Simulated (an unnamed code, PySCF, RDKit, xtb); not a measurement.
**SnSi2H5: a search for the lowest isomer**

Given the formula SnSi2H5 (odd number of electrons) and nothing else, which arrangement of the atoms is the most stable in the gas at 400 K, and what are its properties?

The funnel: GFN2-xTB relaxations, single points with a density functional, relaxations at PBE0-D3(BJ)/def2-SVP, harmonic vibrations, and a last energy at a higher level. All values are calculated.

3 further runs of the same task are left out: 3 set aside as unsound or not needed.

## 1. Drawing up candidates

All bonding patterns within simple valence rules are listed by program: one Lewis structure each, at most two rings and one unusual centre or charged pair. O–O, O–halogen and N–halogen bonds and N–N–N chains are not drawn. That gives 13 candidates.

```csv
label,SMILES,spin
c122,[SiH2]1[SiH2][SnH]1,doublet
c141,[SiH][SiH2][SnH2],doublet
c142,[SiH][SnH2][SiH2],doublet
c165,[SiH]=[SiH][SnH3],doublet
c335,[SiH2][SnH]=[SiH2],doublet
c380,[SiH2][SiH2][SnH],doublet
c394,[SiH2]=[SiH][SnH2],doublet
c473,[SiH3][Si]=[SnH2],doublet
c510,[SiH2]=[Si][SnH3],doublet
c585,[SiH]=[SnH][SiH3],doublet
c639,[SiH2]=[Sn][SiH3],doublet
c842,[SiH3][SiH]=[SnH],doublet
c995,[SiH]1[SiH2][SnH2]1,doublet
```

Candidates are built by distance geometry, with a force field where one applies, in up to four conformers (letters a to d). 10 starts with atoms placed at random are added, to find patterns that the rules miss.

## 2. Cheap relaxation of all starts

All 23 starts are relaxed the same way. One of them, c797 (atoms placed at random), in full:

The input, start.xyz:

```xyz
8
c797
Si     1.010800     0.640430     0.639120
Si    -0.116300    -1.609060    -1.255480
Sn    -0.268770     2.360220     0.087320
H     -0.025790    -0.209160     1.857190
H     -0.680980    -0.050070     0.653360
H     -1.355260    -1.383960    -0.655900
H      1.064630     1.353200    -0.868140
H      1.251920    -1.884390    -0.821000
```

Run with:

```bash
xtb start.xyz --gfn 2 --opt --uhf 1
```

The log of the run, shortened:

```text
* xtb version 6.7.1
[...]
          :  # basis functions                  35          :
[...]
          :  # electrons                        17          :
[...]
          :  Hamiltonian                  GFN2-xTB          :
[...]
          :  net charge                          0          :
          :  unpaired electrons                  1          :
[...]
   *** convergence criteria satisfied after 29 iterations ***
[...]
   *** GEOMETRY OPTIMIZATION CONVERGED AFTER 71 ITERATIONS ***
[...]
   *** convergence criteria satisfied after 3 iterations ***
[...]
         ::                     SUMMARY                     ::
         :::::::::::::::::::::::::::::::::::::::::::::::::::::
         :: total energy              -8.067919710081 Eh    ::
         :: gradient norm              0.000711407704 Eh/a0 ::
         :: HOMO-LUMO gap              1.422040944141 eV    ::
         ::.................................................::
         :: SCC energy                -8.110784425975 Eh    ::
         :: -> isotropic ES            0.011826715042 Eh    ::
         :: -> anisotropic ES          0.006694319708 Eh    ::
         :: -> anisotropic XC         -0.001004212353 Eh    ::
         :: -> dispersion             -0.007611640323 Eh    ::
         :: repulsion energy           0.042864715894 Eh    ::
         :: add. restraining           0.000000000000 Eh    ::
         :: total charge              -0.000000000000 e     ::
         :::::::::::::::::::::::::::::::::::::::::::::::::::::
[...]
         9        1.0000           -0.2863857              -7.7930 (HOMO)
        10                         -0.2341266              -6.3709 (LUMO)
[...]
          | TOTAL ENERGY               -8.067919710081 Eh   |
          | GRADIENT NORM               0.000711407704 Eh/α |
          | HOMO-LUMO GAP               1.422040944141 eV   |
           -------------------------------------------------
[...]
```

## 3. What the search left

22 of the 23 relaxations converged; 9 ended on a minimum already found. 13 distinct structures remain:

```csv
label,start,SMILES after,spin,energy (kcal/mol),note
c639a,drawn,[SiH2]=[Sn][SiH3],doublet,0.0,
c842a,drawn,[SiH3][SiH][SnH] ‡,doublet,4.8,
c097,random and drawn,[SiH2][SnH][SiH2] ‡,doublet,10.0,
c348,random,[SiH2][SnH][SiH2] ‡,doublet,13.3,
c543,random,[SiH][SnH][SiH3] ‡,doublet,15.9,
c394a,drawn and random,[SiH2]=[SiH][SnH2],doublet,16.6,
c142a,drawn,[H].[H].[SiH][Sn][SiH2],doublet,20.0,fell apart
c141a,drawn,[H].[SiH2][SiH][SnH],doublet,20.6,fell apart
c585a,drawn,[SiH][SnH][SiH3] ‡,doublet,22.0,
c473a,drawn,[SiH3][Si][SnH2] ‡,doublet,25.4,
c094,random,[SiH][SiH2][SnH2],doublet,29.1,
c510a,drawn,[SiH2]=[Si][SnH3],doublet,43.5,
c165a,drawn,[SiH]=[SiH][SnH3],doublet,49.9,
```

‡ marks the bonded skeleton alone, with all bonds drawn single: no Lewis structure was assigned that passes a check against the bond lengths.

GFN2-xTB has no spin polarisation, so it can't rank spin states and is rough for open shells.

## 4. Second filter: single points

A choice of the minima (the low ones first, few conformers of a pattern, up to a cap) and the lowest that fell apart get a single point at r2SCAN-D4/def2-SVP on the tight-binding geometry, and one at HF/STO-3G for comparison. The first, c639a:

The input, input.yaml:

```yaml
crystal:
  periodic: [false, false, false]
  atoms:
    - {symbol: Si, position_ang: [-0.980844, 1.346717, -1.353784]}
    - {symbol: Si, position_ang: [0.642515, 1.287603, 1.941127]}
    - {symbol: Sn, position_ang: [-0.229452, 3.062342, 0.261977]}
    - {symbol: H, position_ang: [-0.985926, -0.120929, -1.445269]}
    - {symbol: H, position_ang: [-1.627262, 1.640390, -2.645850]}
    - {symbol: H, position_ang: [1.202012, 1.906494, 3.147676]}
    - {symbol: H, position_ang: [-0.365914, 0.351392, 2.453715]}
    - {symbol: H, position_ang: [1.723251, 0.425734, 1.445816]}
basis:
  gaussian: {orbitals: def2-SVP}
magnetization: {spin_polarized: true, initial_magnetization: 1}
hamiltonian: {xc: {name: r2SCAN}, dispersion: d4}
scf: {lower_state_search: "off"}
```

Run with:

```bash
dft run input.yaml --threads 2 --pin off --max-ram 4350MiB --events-out events.jsonl --progress --plain --runs-dir runs
```

The log of the run, shortened:

```text
Warning: RAYON_NUM_THREADS=2 ignored (pool sized by the plan → 2); use --threads N
Functional definition: r2SCAN
  name "r2SCAN"
[...]
973 factors; their error is unknown
[...]
mean field -21662.24001169 eV, -796.0726372359 hartree, gradient 3.7e-6 eV, S^2 0.757683; 0 other end points of the search recorded, 0 dependent functions left out
reference -21662.24002493 eV, -796.0726377226 hartree; 28, 27 occupied and 59, 60 virtual orbitals, 973 factors
Total energy: -21662.29003463 eV, -796.0744755450 hartree
Checks for a lower state left out: stability, starts, cluster_reference, orbital_swaps, neighbouring_geometries, increment
```

Run time: 3.3 s. Hardware: 2 threads of Arm Neoverse V2, shared host.

Relative energies in kcal/mol, each column from its lowest structure that stays in one piece:

```csv
label,SMILES,spin,GFN2-xTB,HF/STO-3G,r2SCAN-D4/def2-SVP
c639a,[SiH2]=[Sn][SiH3],doublet,0.0,0.0,0.0
c842a,[SiH3][SiH][SnH] ‡,doublet,4.8,5.7,2.4
c097,[SiH2][SnH][SiH2] ‡,doublet,10.0,29.6,13.0
c585a,[SiH][SnH][SiH3] ‡,doublet,22.0,21.7,25.4
c543,[SiH][SnH][SiH3] ‡,doublet,15.9,23.8,27.7
c348,[SiH2][SnH][SiH2] ‡,doublet,13.3,30.3,35.2
c473a,[SiH3][Si][SnH2] ‡,doublet,25.4,48.4,36.7
c394a,[SiH2]=[SiH][SnH2],doublet,16.6,69.7,37.6
c094,[SiH][SiH2][SnH2],doublet,29.1,50.2,45.2
c142a,[H].[H].[SiH][Sn][SiH2],doublet,20.0,179.6,94.9
```

‡ marks the bonded skeleton alone, with all bonds drawn single: no Lewis structure was assigned that passes a check against the bond lengths.

## 5. Relaxing the best candidates

3 candidates are relaxed at PBE0-D3(BJ)/def2-SVP (chosen among the lowest in one piece). The first, c639a:

input.yaml: that of step 4 with these lines changed.

```diff
@@ -12,5 +12,11 @@
 basis:
-  gaussian: {orbitals: def2-SVP}
-magnetization: {spin_polarized: true, initial_magnetization: 1}
-hamiltonian: {xc: {name: r2SCAN}, dispersion: d4}
-scf: {lower_state_search: "off"}
+  gaussian:
+    orbitals: def2-SVP
+magnetization:
+  spin_polarized: true
+  initial_magnetization: 1
+hamiltonian:
+  xc: {name: PBE0}
+  dispersion: d3bj
+relax:
+  f_tol: 0.003
```

Run with:

```bash
dft run input.yaml --threads 2 --pin off --max-ram 4350MiB --events-out events.jsonl --progress --plain --runs-dir runs
```

The log of the run, shortened:

```text
Warning: RAYON_NUM_THREADS=2 ignored (pool sized by the plan → 2); use --threads N
[...]
Functional definition: PBE0
  name "PBE0"
[...]
995 factors; integrals over basis functions are off by at most 5.0e-4 eV
[...]
mean field -21654.95485719 eV, -795.8049127460 hartree, gradient 3.4e-5 eV, S^2 0.755086; 2 other end points of the search recorded, 0 dependent functions left out
[...]
Atom 3 at    -0.815197    -0.124380    -1.084065 Å, force    -0.000219     0.000452     0.000104 eV/Å
Atom 4 at    -1.605888     1.564182    -2.618071 Å, force     0.000924     0.000966     0.001655 eV/Å
Atom 5 at     1.204767     1.804204     3.149240 Å, force     0.000430     0.000375     0.001083 eV/Å
Atom 6 at    -0.510679     0.353806     2.263829 Å, force     0.000160     0.000191    -0.000503 eV/Å
Atom 7 at     1.664777     0.434337     1.215080 Å, force    -0.000470     0.000491    -0.000051 eV/Å
Dipole moment:    -0.074766     0.116925    -0.145017 e Å
```

Wall time 32 s (2 threads of Arm Neoverse V2, shared host).

Energy change by step (eV): 0.0000, -0.1253, -0.1596, -0.1651, -0.1698, -0.1769, -0.1776, -0.1777.

After the run. Bond lengths: Si1–Sn3 2.555 Å, Si2–Sn3 2.664 Å, Si1–H4 1.502 Å, Si1–H5 1.500 Å, Si2–H6 1.499 Å, Si2–H7 1.501 Å, Si2–H8 1.501 Å. Angles: Si1–Sn3–Si2 85.1°, Sn3–Si1–H4 128.2°, Sn3–Si1–H5 124.7°, Sn3–Si2–H6 111.7°, Sn3–Si2–H7 111.7°, Sn3–Si2–H8 111.5°, H4–Si1–H5 107.1°, H6–Si2–H7 107.2°, H6–Si2–H8 107.2°, H7–Si2–H8 107.2°.

## 6. After refinement

```csv
label,spin,r2SCAN-D4/def2-SVP (kcal/mol),"PBE0-D3(BJ)/def2-SVP, relaxed (kcal/mol)",time,note
c639a,doublet,0.0,0.0,32 s,
c842a,doublet,2.4,4.0,37 s,
c097,doublet,13.0,5.7,55 s,rearranged to [SiH2]1[SiH2][SnH]1
```

c639a: Bond lengths: Si1–Sn3 2.555 Å, Si2–Sn3 2.664 Å, Si1–H4 1.502 Å, Si1–H5 1.500 Å, Si2–H6 1.499 Å, Si2–H7 1.501 Å, Si2–H8 1.501 Å. Angles: Si1–Sn3–Si2 85.1°, Sn3–Si1–H4 128.2°, Sn3–Si1–H5 124.7°, Sn3–Si2–H6 111.7°, Sn3–Si2–H7 111.7°, Sn3–Si2–H8 111.5°, H4–Si1–H5 107.1°, H6–Si2–H7 107.2°, H6–Si2–H8 107.2°, H7–Si2–H8 107.2°.

c842a: Bond lengths: Si1–Si2 2.344 Å, Si2–Sn3 2.574 Å, Si1–H4 1.496 Å, Si1–H5 1.496 Å, Si1–H6 1.497 Å, Si2–H7 1.503 Å, Sn3–H8 1.784 Å. Angles: Si1–Si2–Sn3 127.4°, Si1–Si2–H7 110.6°, Sn3–Si2–H7 122.0°, Si2–Si1–H4 109.4°, Si2–Si1–H5 112.1°, Si2–Si1–H6 109.6°, Si2–Sn3–H8 85.9°, H4–Si1–H5 108.9°, H4–Si1–H6 108.0°, H5–Si1–H6 108.8°.

c097: Bond lengths: Si1–Sn3 2.591 Å, Si2–Sn3 2.590 Å, Si1–H4 1.495 Å, Si1–H5 1.495 Å, Sn3–H6 1.747 Å, Si2–H7 1.495 Å, Si2–H8 1.495 Å. Angles: Si1–Sn3–Si2 55.6°, Si1–Sn3–H6 102.5°, Si2–Sn3–H6 102.5°, Sn3–Si1–H4 124.0°, Sn3–Si1–H5 120.3°, Sn3–Si2–H7 120.2°, Sn3–Si2–H8 124.2°, H4–Si1–H5 110.5°, H7–Si2–H8 110.5°. A long bond or contact: Si1–Si2 2.415 Å.

## 7. Are they minima? Harmonic frequencies

The lowest few in one piece go on as finalists. Harmonic vibrations at PBE0-D3(BJ)/def2-SVP test each finalist and give the zero-point energy and the thermal terms. The first, c639a:

The input, input.yaml:

```yaml
crystal:
  periodic: [false, false, false]
  atoms:
    - {symbol: Si, position_ang: [-0.947902, 1.357663, -1.285506]}
    - {symbol: Si, position_ang: [0.611898, 1.272452, 1.879312]}
    - {symbol: Sn, position_ang: [-0.223396, 3.237479, 0.285590]}
    - {symbol: H, position_ang: [-0.815197, -0.124380, -1.084065]}
    - {symbol: H, position_ang: [-1.605888, 1.564182, -2.618071]}
    - {symbol: H, position_ang: [1.204767, 1.804204, 3.149240]}
    - {symbol: H, position_ang: [-0.510679, 0.353806, 2.263829]}
    - {symbol: H, position_ang: [1.664777, 0.434337, 1.215080]}
basis:
  gaussian: {orbitals: def2-SVP}
magnetization: {spin_polarized: true, initial_magnetization: 1}
hamiltonian: {xc: pbe0, dispersion: d3bj}
scf: {lower_state_search: off}
phonons: {}
```

Run with:

```bash
dft run input.yaml --threads 2 --pin off --max-ram 4350MiB --events-out events.jsonl --progress --plain --runs-dir runs
```

The log of the run, shortened:

```text
Warning: RAYON_NUM_THREADS=2 ignored (pool sized by the plan → 2); use --threads N
[... 2 set-up lines as earlier in the session ...]
[...]
998 factors; integrals over basis functions are off by at most 2.3e-4 eV
[...]
mean field -21655.12722522 eV, -795.8112471545 hartree, gradient 8.4e-6 eV, S^2 0.755364; 0 other end points of the search recorded, 0 dependent functions left out
[...]
reference -21655.12725262 eV, -795.8112481614 hartree; 28, 27 occupied and 59, 60 virtual orbitals, 998 factors
[...]
WARN: phonons: modes at or below zero, which the zero-point energy, F, S and C_V leave out: 1, the lowest at -46.65 cm⁻¹. A minimum has none, and a first-order saddle one
[...]
Atom 5 at     1.204767     1.804204     3.149240 Å, force     0.000423     0.000366     0.001037 eV/Å
Atom 6 at    -0.510679     0.353806     2.263829 Å, force     0.000124     0.000214    -0.000524 eV/Å
Atom 7 at     1.664777     0.434337     1.215080 Å, force    -0.000482     0.000524    -0.000076 eV/Å
Dipole moment:    -0.074766     0.116927    -0.145018 e Å
Vibrations: -46.65 90.56 138.44 274.60 299.53 314.53 378.34 408.63 479.50 843.89 925.90 938.22 938.53 2182.08 2190.08 2200.15 2207.18 2209.65 cm⁻¹, zero-point energy 1.055094 eV
Checks for a lower state left out: stability, starts, cluster_reference, orbital_swaps, neighbouring_geometries, increment
```

Wall time 1.7 min (2 threads of Arm Neoverse V2, shared host).

## 8. c639a is a saddle point: moving off it

The lowest mode of c639a is imaginary, 47i cm⁻¹. The structure is pushed 0.25 Å along it and relaxed again.

The input, input.yaml:

```yaml
crystal:
  periodic: [false, false, false]
  atoms:
    - {symbol: Si, position_ang: [-0.959191, 1.358722, -1.283111]}
    - {symbol: Si, position_ang: [0.614391, 1.273866, 1.879875]}
    - {symbol: Sn, position_ang: [-0.219242, 3.227818, 0.288094]}
    - {symbol: H, position_ang: [-0.907243, -0.123984, -1.038846]}
    - {symbol: H, position_ang: [-1.562494, 1.556543, -2.636532]}
    - {symbol: H, position_ang: [1.009193, 1.800053, 3.236855]}
    - {symbol: H, position_ang: [-0.441362, 0.196390, 2.081894]}
    - {symbol: H, position_ang: [1.840936, 0.601033, 1.279558]}
basis:
  gaussian:
    orbitals: def2-SVP
magnetization:
  spin_polarized: true
  initial_magnetization: 1
hamiltonian:
  xc: {name: PBE0}
  dispersion: d3bj
relax:
  f_tol: 0.003
```

Run with:

```bash
dft run input.yaml --threads 2 --pin off --max-ram 4350MiB --events-out events.jsonl --progress --plain --runs-dir runs
```

The log of the run, shortened:

```text
Warning: RAYON_NUM_THREADS=2 ignored (pool sized by the plan → 2); use --threads N
[...]
[... 2 set-up lines as earlier in the session ...]
[...]
998 factors; integrals over basis functions are off by at most 2.3e-4 eV
[...]
mean field -21655.11809326 eV, -795.8109115609 hartree, gradient 3.0e-5 eV, S^2 0.755710; 2 other end points of the search recorded, 0 dependent functions left out
[...]
Atom 3 at    -1.282338    -0.080614    -0.907642 Å, force     0.000461     0.000488    -0.000075 eV/Å
Atom 4 at    -1.608359     1.569383    -2.642302 Å, force    -0.000473    -0.000377    -0.000116 eV/Å
Atom 5 at     0.673086     1.756451     3.267225 Å, force     0.000053    -0.000667    -0.000879 eV/Å
Atom 6 at    -0.180756     0.029395     1.803077 Å, force     0.000283     0.000474    -0.000031 eV/Å
Atom 7 at     2.091229     0.821501     1.558111 Å, force    -0.000904    -0.000043     0.000520 eV/Å
Dipole moment:    -0.076218     0.111016    -0.148654 e Å
```

Wall time 79 s (2 threads of Arm Neoverse V2, shared host).

The energy changes by -0.09 kcal/mol.

## 9. Zero-point energy and free-energy terms

At 400 K and 1 atm, ideal gas, rigid rotor and harmonic oscillator:

```csv
label,SMILES,spin,point group,lowest mode (cm⁻¹),zero-point (kcal/mol),G − E (kcal/mol)
c639a,[SiH2][Sn][SiH3] ‡,doublet,C1,48,24.4,-7.0
c842a,[SiH3][SiH][SnH] ‡,doublet,Cs,48,23.9,-7.0
c097,[SiH2]1[SiH2][SnH]1,doublet,Cs,189,23.8,-5.3
```

Chiral structures get −RT ln 2 for their mirror image.

‡ marks the bonded skeleton alone, with all bonds drawn single: no Lewis structure was assigned that passes a check against the bond lengths.

## 10. Last filter: a higher level

Each finalist gets a single point at CCSD(T)/def2-SVP + MP2/def2-TZVPP - MP2/def2-SVP.

c639a, CCSD(T)/def2-SVP:

The input, input.yaml:

```yaml
crystal:
  periodic: [false, false, false]
  atoms:
    - {symbol: Si, position_ang: [-1.027953, 1.351991, -1.275455]}
    - {symbol: Si, position_ang: [0.683746, 1.253808, 1.854213]}
    - {symbol: Sn, position_ang: [0.026334, 3.188525, 0.150561]}
    - {symbol: H, position_ang: [-1.282338, -0.080614, -0.907642]}
    - {symbol: H, position_ang: [-1.608359, 1.569383, -2.642302]}
    - {symbol: H, position_ang: [0.673086, 1.756451, 3.267225]}
    - {symbol: H, position_ang: [-0.180756, 0.029395, 1.803077]}
    - {symbol: H, position_ang: [2.091229, 0.821501, 1.558111]}
basis:
  gaussian:
    orbitals: def2-SVP
magnetization:
  spin_polarized: true
  initial_magnetization: 1
scf:
  omitted_lower_state_checks: [cluster_reference]
correlation:
  method: ccsd_t
  frozen_orbitals: {H: 0, Sn: 4, Si: 5}
```

Run with:

```bash
dft run input.yaml --threads 2 --pin off --max-ram 4350MiB --events-out events.jsonl --progress --plain --runs-dir runs
```

The log of the run, shortened:

```text
Warning: RAYON_NUM_THREADS=2 ignored (pool sized by the plan → 2); use --threads N
Functional definition: HF
  name "HF"
[...]
936 factors; integrals over basis functions are off by at most 1.1e-3 eV
[...]
mean field -21602.95554716 eV, -793.8939733490 hartree, gradient 1.4e-6 eV, S^2 0.801578; 3 other end points of the search recorded, 0 dependent functions left out
14 core orbitals not correlated: weight in the atoms' cores, before any rotation towards them, 1.000 or more for the frozen orbitals, at most 0.000 for the correlated occupied ones
reference -21602.95554716 eV, -793.8939733490 hartree; 14, 13 occupied and 59, 60 virtual orbitals, 936 factors
second order -7.63742566 eV of doubles, -0.00000000 eV of singles
cycle   1  -8.72928431 eV  change    -1.1e0 eV  update   9.6e-2
[...]
cycle  15  -9.22090284 eV  change    8.5e-6 eV  update   1.4e-5
perturbative correction -0.30881458 eV, -0.0113487263 hartree
Total energy: -21612.48526458 eV, -794.2441840045 hartree
Checks for a lower state left out: cluster_reference
```

Run time: 17 s. Hardware: 2 threads of Arm Neoverse V2, shared host; peak memory 0.53 GiB.

## 11. c639a at MP2/def2-TZVPP

The input, input.yaml:

```yaml
crystal:
  periodic: [false, false, false]
  atoms:
    - symbol: Si
      position_ang: [-1.027953, 1.351991, -1.275455]
    - symbol: Si
      position_ang: [0.683746, 1.253808, 1.854213]
    - symbol: Sn
      position_ang: [0.026334, 3.188525, 0.150561]
    - symbol: H
      position_ang: [-1.282338, -0.080614, -0.907642]
    - symbol: H
      position_ang: [-1.608359, 1.569383, -2.642302]
    - symbol: H
      position_ang: [0.673086, 1.756451, 3.267225]
    - symbol: H
      position_ang: [-0.180756, 0.029395, 1.803077]
    - symbol: H
      position_ang: [2.091229, 0.821501, 1.558111]
basis:
  gaussian:
    orbitals: def2-TZVPP
magnetization:
  spin_polarized: true
  initial_magnetization: 1
correlation:
  method: mp2
  frozen_orbitals: {H: 0, Sn: 4, Si: 5}
```

Run with:

```bash
dft run input.yaml --threads 2 --pin off --max-ram 4350MiB --events-out events.jsonl --progress --plain --runs-dir runs
```

The log of the run, shortened:

```text
Warning: RAYON_NUM_THREADS=2 ignored (pool sized by the plan → 2); use --threads N
[... 2 set-up lines as earlier in the session ...]
[...]
1341 factors; integrals over basis functions are off by at most 9.2e-4 eV
[...]
mean field -21608.68282232 eV, -794.1044468289 hartree, gradient 4.5e-6 eV, S^2 0.805999; 3 other end points of the search recorded, 0 dependent functions left out
14 core orbitals not correlated: weight in the atoms' cores, before any rotation towards them, 1.000 or more for the frozen orbitals, at most 0.000 for the correlated occupied ones
reference -21608.68282232 eV, -794.1044468289 hartree; 14, 13 occupied and 176, 177 virtual orbitals, 1341 factors
second order -14.86301733 eV of doubles, -0.00000000 eV of singles
Total energy: -21623.54583965 eV, -794.6506526412 hartree
```

Run time: 16 s. Hardware: 2 threads of Arm Neoverse V2, shared host; peak memory 0.56 GiB.

## 12. c842a at CCSD(T)/def2-SVP

The input, input.yaml:

```yaml
crystal:
  periodic: [false, false, false]
  atoms:
    - {symbol: Si, position_ang: [-1.388439, 1.109197, 0.285364]}
    - {symbol: Si, position_ang: [0.915406, 1.030260, -0.119456]}
    - {symbol: Sn, position_ang: [2.876942, 1.732621, 1.392969]}
    - {symbol: H, position_ang: [-1.986560, -0.261750, 0.208876]}
    - {symbol: H, position_ang: [-2.075299, 1.972897, -0.727275]}
    - {symbol: H, position_ang: [-1.630745, 1.670430, 1.648211]}
    - {symbol: H, position_ang: [1.152998, 0.462292, -1.491146]}
    - {symbol: H, position_ang: [1.639320, 2.197420, 2.588316]}
basis:
  gaussian:
    orbitals: def2-SVP
scf:
  omitted_lower_state_checks: [cluster_reference]
magnetization:
  spin_polarized: true
  initial_magnetization: 1
correlation:
  method: ccsd_t
  frozen_orbitals: {H: 0, Sn: 4, Si: 5}
```

Run with:

```bash
dft run input.yaml --threads 2 --pin off --max-ram 4350MiB --events-out events.jsonl --progress --plain --runs-dir runs
```

The log of the run, shortened:

```text
Warning: RAYON_NUM_THREADS=2 ignored (pool sized by the plan → 2); use --threads N
[... 2 set-up lines as earlier in the session ...]
[...]
936 factors; integrals over basis functions are off by at most 1.0e-3 eV
[...]
mean field -21602.84688629 eV, -793.8899801356 hartree, gradient 2.7e-6 eV, S^2 0.767800; 2 other end points of the search recorded, 0 dependent functions left out
14 core orbitals not correlated: weight in the atoms' cores, before any rotation towards them, 1.000 or more for the frozen orbitals, at most 0.000 for the correlated occupied ones
reference -21602.84688629 eV, -793.8899801356 hartree; 14, 13 occupied and 59, 60 virtual orbitals, 936 factors
second order -7.58496633 eV of doubles, -0.00000000 eV of singles
cycle   1  -8.70255762 eV  change    -1.1e0 eV  update   9.5e-2
[...]
cycle  12  -9.18807671 eV  change   -1.8e-6 eV  update   2.9e-5
perturbative correction -0.29864250 eV, -0.0109749095 hartree
Total energy: -21612.33360550 eV, -794.2386106364 hartree
Checks for a lower state left out: cluster_reference
```

Run time: 15 s. Hardware: 2 threads of Arm Neoverse V2, shared host; peak memory 0.53 GiB.

[end of part 1 of 2]
